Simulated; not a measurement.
**Bi started on a Cs site and an F vacancy in perovskite CsCaF3, 39 atoms, charge 0**

How does the host give way around this defect, and what happens to the levels at the gap? The levels of theory are PBEsol and HSE06.

Method: density functional theory, PAW datasets, plane waves.

## Step 1: The starting cell

39 atoms (7 Cs, 1 Bi, 8 Ca, 23 F); a = 8.989 Å, b = 8.989 Å, c = 8.989 Å, α = 90.00°, β = 90.00°, γ = 90.00°. All atoms were shaken off their sites by about 0.02 Å along each axis. Defect site 1: (0.500, 0.500, 0.500). Defect site 2: (0.250, 0.250, 0.000). Starting moments add up to 1 μB.

Plan of the steps: (2) PBEsol relaxation at the single k point (¼, ¼, ¼), on 7 threads of Arm Neoverse-V2; (3) HSE06 single point at the single k point (¼, ¼, ¼), on 7 threads of Arm Neoverse-V2.

## Step 2: PBEsol relaxation in the fixed cell

The input, in.yaml:

```yaml
crystal:
  lattice:
    - [8.988828, 0.000000, 0.000000]
    - [0.000000, 8.988828, 0.000000]
    - [0.000000, 0.000000, 8.988828]
  atoms:
    - { symbol: Cs, position: [0.999252, 0.001105, 0.997723] }
    - { symbol: Cs, position: [0.999999, 0.000919, 0.501171] }
    - { symbol: Cs, position: [0.996700, 0.499281, 0.999907] }
    - { symbol: Cs, position: [0.998191, 0.500200, 0.495877] }
    - { symbol: Cs, position: [0.498347, 0.999664, 0.999788] }
    - { symbol: Cs, position: [0.497054, 0.996901, 0.497151] }
    - { symbol: Cs, position: [0.501619, 0.504969, 0.998615] }
    - { symbol: Bi, position: [0.500624, 0.500678, 0.497795], spin: 0.333 }
    - { symbol: Ca, position: [0.247541, 0.251826, 0.250106], spin: 0.333 }
    - { symbol: Ca, position: [0.249541, 0.254129, 0.748808], spin: 0.333 }
    - { symbol: Ca, position: [0.251217, 0.753428, 0.252493] }
    - { symbol: Ca, position: [0.253920, 0.748742, 0.747458] }
    - { symbol: Ca, position: [0.746756, 0.251485, 0.250715] }
    - { symbol: Ca, position: [0.753887, 0.248227, 0.749405] }
    - { symbol: Ca, position: [0.751600, 0.751958, 0.251185] }
    - { symbol: Ca, position: [0.745987, 0.749187, 0.746592] }
    - { symbol: F, position: [0.250984, 0.251226, 0.503188] }
    - { symbol: F, position: [0.252541, 0.745461, 0.997892] }
    - { symbol: F, position: [0.247954, 0.749207, 0.500933] }
    - { symbol: F, position: [0.749310, 0.250358, 0.998272] }
    - { symbol: F, position: [0.745457, 0.250514, 0.502047] }
    - { symbol: F, position: [0.750310, 0.751640, 0.000569] }
    - { symbol: F, position: [0.750609, 0.746411, 0.497665] }
    - { symbol: F, position: [0.002632, 0.254907, 0.250241] }
    - { symbol: F, position: [0.995634, 0.248087, 0.753371] }
    - { symbol: F, position: [0.997718, 0.750251, 0.249515] }
    - { symbol: F, position: [0.000488, 0.748296, 0.749968] }
    - { symbol: F, position: [0.501844, 0.250368, 0.253651] }
    - { symbol: F, position: [0.496743, 0.248877, 0.748413] }
    - { symbol: F, position: [0.501933, 0.747977, 0.252790] }
    - { symbol: F, position: [0.500082, 0.744366, 0.750364] }
    - { symbol: F, position: [0.250218, 0.997085, 0.252514] }
    - { symbol: F, position: [0.246687, 0.999859, 0.750558] }
    - { symbol: F, position: [0.252031, 0.499709, 0.249830] }
    - { symbol: F, position: [0.249529, 0.502893, 0.751732] }
    - { symbol: F, position: [0.748188, 0.995840, 0.252068] }
    - { symbol: F, position: [0.750706, 0.999209, 0.749643] }
    - { symbol: F, position: [0.748223, 0.502907, 0.254207] }
    - { symbol: F, position: [0.752132, 0.500406, 0.749838] }
  symmetry: { detect: false }
kpoints:
  mp_grid: { grid: [1, 1, 1], shift: [0.25, 0.25, 0.25] }
hamiltonian:
  xc: pbesol
magnetization:
  spin_polarized: true
scf:
  occupations: { method: fermi_dirac, width: 0.01 }
relax:
  f_tol: 0.03
  max_steps: 80
  escape_saddle: false
  adjacent_minimum: "off"
output:
  forces: true
  eigenvalues: true
  populations: true
```

Command:

```bash
dft run in.yaml --threads 7 --pin off --max-ram 13300MiB --runs-dir r --events-out ev --progress --plain
```

The program printed:

```text
Pseudopotentials: kind: paw
Functional definition: PBEsol
  exchange = pbesol_x
  correlation = pbesol_c
Crystal: 39 atoms, lattice volume = 726.289 Å³
Basis set: ecut = 420 eV, 14147 PW (Γ), exchange–correlation on 128×128×128 points (8 copies of the dense FFT grid, shifted against one another)
Bands: 199, of which v1, the nominal top of the filled ones, is band 160 counted from 1 (159 counted from 0)
Symmetry: 1 space group operations
k-points: 1
Non-local potential: Cs, projectors of the file, l = 0: 3, l = 1: 2, l = 2: 2, l = 3: 2
Non-local potential: Bi, projectors of the file, l = 0: 2, l = 1: 2, l = 2: 2, l = 3: 2
Non-local potential: Ca, projectors of the file, l = 0: 3, l = 1: 2, l = 2: 2
Non-local potential: F, projectors of the file, l = 0: 2, l = 1: 2, l = 2: 1
PAW form: soft (Blöchl's): semilocal exchange-correlation on the pseudo side does not see the compensation charge
PAW frozen core: Cs, regenerated for the run's functional, and the local potential with it (the file was generated under x = pbe(κ = 0.804, μ = 0.2195149727645171), c = pbe(β = 0.06672455060314922))
PAW frozen core: Bi, regenerated for the run's functional, and the local potential with it (the file was generated under x = pbe(κ = 0.804, μ = 0.2195149727645171), c = pbe(β = 0.06672455060314922))
PAW frozen core: Ca, regenerated for the run's functional, and the local potential with it (the file was generated under x = pbe(κ = 0.804, μ = 0.2195149727645171), c = pbe(β = 0.06672455060314922))
PAW frozen core: F, regenerated for the run's functional, and the local potential with it (the file was generated under x = pbe(κ = 0.804, μ = 0.2195149727645171), c = pbe(β = 0.06672455060314922))
PAW one-centre angular grid: Cs, 194 points (default); XC on 64 Gauss nodes
PAW one-centre angular grid: Bi, 590 points (default); XC on 64 Gauss nodes
PAW one-centre angular grid: Ca, 110 points (default); XC on 64 Gauss nodes
PAW one-centre angular grid: F, 110 points (default); XC on 64 Gauss nodes
Initial density: superposition of atomic densities (chi_scale 0.1, normalization cell, long waves kept (reshape's long-wave potential 0.27 eV rms))
Starting moments: Σ|m| = 0.999 μB on 3 of 39 sites
Initial wavefunctions: pseudopotential atomic-orbital guess
Functional: x = pbesol(κ = 0.804, μ = 0.12345679012345678), c = pbesol(β = 0.046)
SCF iter   1: F=—  HF=-84225.707250 eV  |F-HF|=—  |Δ(HF+E_count)|=         —  Δρ=9.99e-2 (↑9.99e-2 ↓9.97e-2)  dr2=3.01e2  dr2_m=1.08e-1  M=1.000 μB ∫|m|=1.158 μB  β_m=0.30  ethr=3.10e-3  ⟨swp⟩=11.0  Hψ=2224  notcnv=0  defer=22
preconditioner: auto → Resta (q_TF=auto, 2.379 Å⁻¹)  ε∞=7.9  [insulator: Δε(μ)=0.023 eV  Ē_g=7.159 eV  σ=0.010 eV  W_gap=0.53  n_scr=170 (ndim 8)  ℏωp=18.7 eV  f_vac=0.000  D(μ)=36.11/eV (n_scr^D=340)  ε∞_Penn≈7.9]
spin=Collinear: Resta preconditioning applied to the charge; magnetization (m = ρ↑ − ρ↓) channel mixes plain (no charge-response kernel on spin).
SCF iter   2: F=—  HF=-84171.484644 eV  |F-HF|=—  |Δ(HF+E_count)|=    5.42e1  Δρ=2.28e-2 (↑2.01e-2 ↓2.28e-2)  dr2=2.51e1  dr2_m=1.59e-1  M=0.976 μB ∫|m|=1.005 μB  β_m=0.30  ethr=3.10e-3  ⟨swp⟩=4.0  Hψ=969  notcnv=0  defer=61
SCF iter   3: F=—  HF=-84167.550802 eV  |F-HF|=—  |Δ(HF+E_count)|=    3.93e0  Δρ=1.64e-2 (↑1.64e-2 ↓1.40e-2)  dr2=8.61e0  dr2_m=4.30e-1  M=2.993 μB ∫|m|=3.005 μB  β_m=0.30  ethr=3.10e-3  ⟨swp⟩=4.0  Hψ=634  notcnv=0  defer=60
SCF iter   4: F=—  HF=-84166.691376 eV  |F-HF|=—  |Δ(HF+E_count)|=   8.59e-1  Δρ=1.23e-2 (↑1.23e-2 ↓1.03e-2)  dr2=5.05e0  dr2_m=2.18e-1  M=3.000 μB ∫|m|=3.009 μB  β_m=0.30  ethr=2.70e-3  ⟨swp⟩=2.5  Hψ=465  notcnv=0  defer=68
SCF iter   5: F=—  HF=-84165.771244 eV  |F-HF|=—  |Δ(HF+E_count)|=   9.20e-1  Δρ=9.27e-3 (↑9.27e-3 ↓6.88e-3)  dr2=1.09e1  dr2_m=6.42e-2  M=1.000 μB ∫|m|=1.183 μB  β_m=0.30  ethr=1.58e-3  ⟨swp⟩=4.0  Hψ=736  notcnv=0  defer=69
[... 58 lines left out ...]
  atom  11  Ca    -0.00560330    -0.00773378     0.00152452
  atom  12  Ca    -0.00946587    -0.00449410    -0.00414302
  atom  13  Ca    -0.00713480    -0.00759074     0.00489576
  atom  14  Ca    -0.00497682    -0.01049675    -0.00421444
  atom  15  Ca     0.00897560     0.00801618    -0.02142266
  atom  16  Ca     0.00780847     0.01012553     0.02107219
  atom  17  F      0.00699116     0.00804471    -0.00287406
  atom  18  F     -0.00018633    -0.00118660     0.00089780
  atom  19  F      0.00479737     0.00119643    -0.00045789
  atom  20  F      0.00029035    -0.00036751     0.00168999
  atom  21  F      0.00040763     0.00630456    -0.00054643
  atom  22  F     -0.00092899    -0.00084100    -0.00054275
  atom  23  F      0.00121924     0.00334301     0.00040717
  atom  24  F      0.00009839    -0.00489251    -0.00335123
  atom  25  F     -0.00167421    -0.00371588     0.00261839
  atom  26  F     -0.00268812     0.00326140    -0.00465982
  atom  27  F     -0.00429530     0.00297072     0.00564805
  atom  28  F      0.00074779     0.00022723     0.00014465
  atom  29  F      0.00154726     0.00172824    -0.00438687
  atom  30  F     -0.00215585     0.00949073    -0.00411986
  atom  31  F     -0.00060203     0.00722320     0.00383907
  atom  32  F     -0.00620712    -0.00192318    -0.00161755
  atom  33  F     -0.00362591    -0.00240849     0.00313639
  atom  34  F     -0.00218761     0.00275317     0.00013622
  atom  35  F     -0.00165199     0.00094388     0.00033321
  atom  36  F      0.00356521    -0.00414816    -0.00311379
  atom  37  F      0.00137564    -0.00482300     0.00177916
  atom  38  F      0.00855999    -0.00326810    -0.00569463
  atom  39  F      0.00777633    -0.00162096     0.00241047
  max |Σ_I F_I| component: 4.31e-5 eV/Å
--- Band table (eV) ---
[... 1 line left out ...]
[... 1 line left out ...]
--- Relaxed structure (6 steps of the walk, 6 accepted, 0 SCFs on fresh bases) ---
  F+E_penalty+E_count = -84167.34891789 eV   max|allowed force component| = 2.363e-2 eV/Å
  atoms:
    - { symbol: Cs, position: [0.9911085316568935, -0.008551955995801847, 0.9998838648712803] }
    - { symbol: Cs, position: [0.9937935509489527, -0.005711652645889234, 0.5000670433081318] }
[... 4 atoms left out ...]
    - { symbol: Cs, position: [0.5089903467173282, 0.509547294623821, 1.0003085860598109] }
    - { symbol: Bi, position: [0.4972022894610596, 0.49745023085951984, 0.4998940235186373] }
    - { symbol: Ca, position: [0.25191831513449214, 0.2522470212305139, 0.26554509087647304] }
[... 3 atoms left out ...]
    - { symbol: Ca, position: [0.7492156438299298, 0.25095692420561966, 0.24881175358776986] }
[... 3 atoms left out ...]
    - { symbol: F, position: [0.22652725028340365, 0.22653108572921887, 0.5000047858137954] }
[... 6 atoms left out ...]
    - { symbol: F, position: [0.005932782756425762, 0.24905474457988447, 0.23253170018093594] }
[... 3 atoms left out ...]
    - { symbol: F, position: [0.4941400651064924, 0.24029251295266787, 0.21861638656147286] }
[... 1 atom left out ...]
    - { symbol: F, position: [0.4994666977411551, 0.7625863718457201, 0.24118934272916062] }
[... 3 atoms left out ...]
    - { symbol: F, position: [0.24005249575535884, 0.4944412201076913, 0.21852570309255712] }
[... 5 atoms left out; the next input holds them all, rounded ...]
--- Löwdin populations: 39 sites ---
  site symbol       q [e]    m [muB]
     0     Cs      8.1124     0.0001
     1     Cs      8.1124     0.0020
     2     Cs      8.1130     0.0022
     3     Cs      8.1243     0.0170
     4     Cs      8.1130     0.0022
     5     Cs      8.1243     0.0170
     6     Cs      8.1241     0.0163
     7     Bi     14.9567     2.6303
     8     Ca      8.2496     0.0135
     9     Ca      8.2483     0.0124
    10     Ca      8.2647     0.0063
    11     Ca      8.2641     0.0062
    12     Ca      8.2647     0.0063
    13     Ca      8.2641     0.0062
    14     Ca      8.2665     0.0045
    15     Ca      8.2684     0.0055
    16      F      7.7530     0.0152
    17      F      7.7670     0.0004
    18      F      7.7597     0.0211
    19      F      7.7670     0.0004
    20      F      7.7597     0.0212
    21      F      7.7664     0.0003
    22      F      7.7602     0.0176
    23      F      7.7658     0.0006
    24      F      7.7660     0.0005
    25      F      7.7673     0.0003
    26      F      7.7671     0.0004
    27      F      7.7622     0.0163
    28      F      7.7599     0.0185
    29      F      7.7584     0.0211
    30      F      7.7609     0.0183
    31      F      7.7658     0.0006
    32      F      7.7660     0.0005
    33      F      7.7623     0.0163
    34      F      7.7598     0.0186
    35      F      7.7673     0.0003
    36      F      7.7671     0.0004
    37      F      7.7583     0.0211
    38      F      7.7608     0.0184
  spilling = 0.008092 (of n_electrons = 319.000000)
```

It took 48 s on 7 threads of Arm Neoverse-V2, shared host; peak memory 2 GiB.

The walk:

| accepted step | energy change (eV) | largest force component (eV/Å) | SCF cycles |
| --- | --- | --- | --- |
| 1 | 0.000 | 1.294 | 16 |
| 2 | -1.394 | 0.768 | 8 |
| 3 | -1.467 | 0.643 | 6 |
| 4 | -1.608 | 0.315 | 5 |
| 5 | -1.646 | 0.034 | 5 |
| 6 | -1.649 | 0.024 | 7 |

Largest shifts, less the median shift:

| atom | shift (Å) | dx | dy | dz |
| --- | --- | --- | --- | --- |
| F28 | 0.342 | -0.064 | -0.086 | -0.325 |
| F34 | 0.312 | -0.103 | -0.043 | -0.291 |
| F17 | 0.308 | -0.215 | -0.218 | -0.038 |
| F29 | 0.302 | -0.019 | -0.071 | 0.293 |
| F35 | 0.279 | -0.079 | -0.071 | 0.258 |
| F21 | 0.225 | 0.198 | -0.103 | -0.027 |
| F32 | 0.211 | -0.008 | 0.088 | -0.192 |
| F19 | 0.188 | -0.081 | 0.169 | -0.018 |

Neighbours of the placed atom Bi8, before and after:

| atom | before (Å) | after (Å) | own shift (Å) |
| --- | --- | --- | --- |
| F38 | 3.122 | 3.329 | 0.174 |
| F30 | 3.129 | 3.330 | 0.169 |
| F23 | 3.151 | 3.331 | 0.142 |
| F39 | 3.201 | 3.332 | 0.123 |
| F31 | 3.155 | 3.333 | 0.182 |
| F21 | 3.147 | 3.361 | 0.222 |
| F19 | 3.186 | 3.362 | 0.185 |
| F28 | 3.143 | 3.426 | 0.335 |

Spacing of the frontier levels at the single k point (¼, ¼, ¼): 1.37 eV (6.248 to 7.615 eV).

Where the spin sits (Löwdin, μB): Bi8 +2.63, F30 +0.02, F21 +0.02, F19 +0.02, F38 +0.02.

## Step 3: Single point with HSE06

The input, in.yaml:

```yaml
crystal:
  lattice:
    - [8.988828, 0.000000, 0.000000]
    - [0.000000, 8.988828, 0.000000]
    - [0.000000, 0.000000, 8.988828]
  atoms:
    - { symbol: Cs, position: [0.991109, 0.991448, 0.999884] }
    - { symbol: Cs, position: [0.993794, 0.994288, 0.500067] }
    - { symbol: Cs, position: [0.991007, 0.508620, 0.000006] }
    - { symbol: Cs, position: [0.993076, 0.505911, 0.500138] }
    - { symbol: Cs, position: [0.508400, 0.991360, 0.000075] }
    - { symbol: Cs, position: [0.505443, 0.993534, 0.500069] }
    - { symbol: Cs, position: [0.508990, 0.509547, 0.000309] }
    - { symbol: Bi, position: [0.497202, 0.497450, 0.499894], spin: 0.333 }
    - { symbol: Ca, position: [0.251918, 0.252247, 0.265545], spin: 0.333 }
    - { symbol: Ca, position: [0.251903, 0.252300, 0.734392], spin: 0.333 }
    - { symbol: Ca, position: [0.250505, 0.749611, 0.248797] }
    - { symbol: Ca, position: [0.250696, 0.749583, 0.751350] }
    - { symbol: Ca, position: [0.749216, 0.250957, 0.248812] }
    - { symbol: Ca, position: [0.749111, 0.251087, 0.751458] }
    - { symbol: Ca, position: [0.748225, 0.748637, 0.252612] }
    - { symbol: Ca, position: [0.748223, 0.748580, 0.747686] }
    - { symbol: F, position: [0.226527, 0.226531, 0.500005] }
    - { symbol: F, position: [0.247428, 0.754514, 0.000055] }
    - { symbol: F, position: [0.238379, 0.767455, 0.500069] }
    - { symbol: F, position: [0.754177, 0.247960, 0.000117] }
    - { symbol: F, position: [0.766962, 0.238588, 0.500163] }
    - { symbol: F, position: [0.751439, 0.751709, 0.000170] }
    - { symbol: F, position: [0.759175, 0.759493, 0.500146] }
    - { symbol: F, position: [0.005933, 0.249055, 0.232532] }
    - { symbol: F, position: [0.005998, 0.249316, 0.767745] }
    - { symbol: F, position: [0.999707, 0.750601, 0.251516] }
    - { symbol: F, position: [0.999799, 0.750416, 0.748591] }
    - { symbol: F, position: [0.494140, 0.240293, 0.218616] }
    - { symbol: F, position: [0.494034, 0.240447, 0.782076] }
    - { symbol: F, position: [0.499467, 0.762586, 0.241189] }
    - { symbol: F, position: [0.499524, 0.762589, 0.759048] }
    - { symbol: F, position: [0.248771, 0.006338, 0.232230] }
    - { symbol: F, position: [0.248766, 0.006413, 0.767739] }
    - { symbol: F, position: [0.240052, 0.494441, 0.218526] }
    - { symbol: F, position: [0.240233, 0.494526, 0.781565] }
    - { symbol: F, position: [0.750176, 0.000126, 0.251392] }
    - { symbol: F, position: [0.750264, 0.000184, 0.748957] }
    - { symbol: F, position: [0.762368, 0.499905, 0.241310] }
    - { symbol: F, position: [0.762050, 0.499908, 0.759206] }
  symmetry: { detect: false }
kpoints:
  mp_grid: { grid: [1, 1, 1], shift: [0.25, 0.25, 0.25] }
hamiltonian:
  xc: hse06
magnetization:
  spin_polarized: true
scf:
  occupations: { method: fermi_dirac, width: 0.01 }
output:
  forces: true
  eigenvalues: true
  populations: true
  eigenstates: { kpoints: [[0.25, 0.25, 0.25]], e_range: [-6.0, 6.0], localisation: true }
```

Command:

```bash
dft run in.yaml --threads 7 --pin off --max-ram 13300MiB --runs-dir r --events-out ev --progress --plain
```

Only the run's report was kept, not its log:

| item | value |
| --- | --- |
| plane waves | 14147 |
| k points | 1 |
| bands | 199 |
| electrons | 319 |
| SCF iterations | 24 |
| outer exchange loops | 2 |
| free energy (eV) | -85324.8323 |
| E at zero smearing (eV) | -85324.8323 |
| Fermi energy (eV) | 6.909 |
| magnetisation (μB) | 3.000 |
| largest force (eV/Å) | 0.051 on atom 1 |

Run time: 5 min. Hardware: 7 threads of Arm Neoverse-V2, shared host; peak memory 3.2 GiB.

Spacing of the frontier levels at the single k point (¼, ¼, ¼): 2.57 eV (5.622 to 8.192 eV).

The states next to the gap (eigenstates.tsv), from the top filled level:

| level (eV) | spin | filling | atoms sharing it | main element | its share | largest atom |
| --- | --- | --- | --- | --- | --- | --- |
| -0.17 | up | 1.00 | 2.1 | Bi | 0.68 | Bi8 (0.68) |
| -0.01 | up | 1.00 | 2.1 | Bi | 0.68 | Bi8 (0.68) |
| 0.00 | up | 1.00 | 2.1 | Bi | 0.68 | Bi8 (0.68) |
| 2.57 | down | 0.00 | 2.6 | Bi | 0.61 | Bi8 (0.61) |
| 2.74 | down | 0.00 | 2.5 | Bi | 0.63 | Bi8 (0.63) |
| 2.75 | down | 0.00 | 2.5 | Bi | 0.63 | Bi8 (0.63) |

The largest force by HSE06 is only 0.05 eV/Å (on Cs1), so the positions lie close to this level's own in this cell.

Where the spin sits (Löwdin, μB): Bi8 +2.71.

## Step 4: Summary of results

```
             level                   time  top filled to lowest empty (eV)  moment (μB)
PBEsol, relaxation   48 s (7 CPU threads)                             1.37         3.00
             HSE06  5 min (7 CPU threads)                             2.57         3.00
```

| quantity | value |
| --- | --- |
| relaxation | 6 recorded steps, 1.65 eV gained |
| largest shift | 0.34 Å (F28) |
| largest local moment | +2.71 μB on Bi |

Relaxation gains 1.65 eV, with shifts up to 0.34 Å (F28). At the same k points, PBEsol gives a spacing 1.20 eV smaller than the 2.57 eV of HSE06. In a defect cell this spacing can involve defect levels, so it need not be the gap. No spin–orbit coupling is included; with elements this heavy it would shift the edges.
